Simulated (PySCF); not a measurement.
**QCISD(T)/def2-SVP run of BeH2 (SMILES [H][Be][H])**

What is the energy change on altering one bond length of BeH2 at QCISD(T)/def2-SVP? Input form: a Python script.

Program for the calculation: PySCF 2.14.0.

## 1. Starting point

BeH2 has 3 atoms, charge 0, and is taken as a singlet. SMILES: `[H][Be][H]`. Geometry: a GFN2-xTB relaxation, a rough one for these elements and not checked as a minimum.

Bond lengths: Be1–H2 1.279 Å, Be1–H3 1.279 Å. Angles: H2–Be1–H3 179.9°.

## 2. The energy at QCISD(T)/def2-SVP

File input.py:

```python
from pyscf import gto, cc

mol = gto.M(
    atom='''
Be    -0.001587    -0.000907    -0.000057
H     -0.034355    -0.043029     2.417186
H      0.035961     0.043936    -2.417149
''',
    verbose=3,
    max_memory=1860,
    charge=0,
    basis='def2-svp',
    unit='bohr',
)

calc0 = mol.RHF()
calc0.conv_tol = 1e-10
calc0.kernel()
if not calc0.converged:
    calc0 = calc0.newton().run(calc0.mo_coeff, calc0.mo_occ)

mycc = cc.QCISD(calc0)
mycc.kernel()
e_t = mycc.qcisd_t()
e_tot = mycc.e_tot + e_t
print('E(%s) = %.9f' % ('QCISD(T)', e_tot))
```

Launch:

```
$ OMP_NUM_THREADS=1 python input.py
```

The program printed:

```text
converged SCF energy = -15.7515355350233
E(QCISD) = -15.81031448308678  E_corr = -0.0587789480634607
QCISD(T) correction = -0.000259292040226386
E(QCISD(T)) = -15.810573775
```

Wall time 0.89 s (1 thread of Arm Neoverse V1, shared host); peak memory 0.12 GiB.

## 3. The distorted shape

File calc.py:

```python
from pyscf import gto, scf, cc

mol = gto.M(
    atom='''
Be    -0.009095    -0.009874     0.483299
H     -0.041863    -0.051996     2.900543
H      0.035961     0.043936    -2.417149
''',
    verbose=3,
    spin=0,
    unit='bohr',
    basis='def2-svp',
    max_memory=1860,
)

mf = scf.RHF(mol)
mf.conv_tol = 1e-10
mf.kernel()
if not mf.converged:
    mf = mf.newton().run(mf.mo_coeff, mf.mo_occ)

mycc = cc.QCISD(mf)
mycc.kernel()
e_t = mycc.qcisd_t()
etot = mycc.e_tot + e_t
print(f'total energy: {etot:.8f} hartree')
```

Launch:

```
$ OMP_NUM_THREADS=1 python calc.py
```

The program printed:

```text
converged SCF energy = -15.7433045858384
E(QCISD) = -15.80205127118761  E_corr = -0.0587466853492315
QCISD(T) correction = -0.000303767666926972
total energy: -15.80235504 hartree
```

Run time: 0.75 s. Hardware: 1 thread of Arm Neoverse V1, shared host; peak memory 0.1 GiB.

## 4. Summary of results

Level: QCISD(T)/def2-SVP.

```
                                                          quantity         value
                                         first shape: total energy  -15.81057 Eh
                 first shape: dipole moment (Hartree–Fock density)        0.01 D
                  first shape: HOMO energy (Hartree–Fock orbitals)     -12.41 eV
                  first shape: LUMO energy (Hartree–Fock orbitals)       1.91 eV
                first shape: HOMO–LUMO gap (Hartree–Fock orbitals)      14.32 eV
                                   first shape: correlation energy     -59.0 mEh
                                       first shape: (T) correction     -0.26 mEh
                                        first shape: T1 diagnostic         0.004
                                     distorted shape: total energy  -15.80236 Eh
             distorted shape: dipole moment (Hartree–Fock density)        0.47 D
              distorted shape: HOMO energy (Hartree–Fock orbitals)     -11.67 eV
              distorted shape: LUMO energy (Hartree–Fock orbitals)       1.79 eV
            distorted shape: HOMO–LUMO gap (Hartree–Fock orbitals)      13.46 eV
                               distorted shape: correlation energy     -59.1 mEh
                                   distorted shape: (T) correction     -0.30 mEh
                                    distorted shape: T1 diagnostic         0.006
energy change with the Be1–H3 bond stretched from 1.279 to 1.535 Å      0.224 eV
```

In words: With the Be1–H3 bond stretched from 1.279 to 1.535 Å the energy rises by 0.22 eV (21.6 kJ/mol). The first shape isn't relaxed at this level, so the change isn't measured from a minimum. Mulliken charges (first shape) of the mean-field density run from -0.16 on H2 to +0.31 on Be1. The triples (first shape) make up 0.4 % of the correlation energy. The triples (distorted shape) make up 0.5 % of the correlation energy.
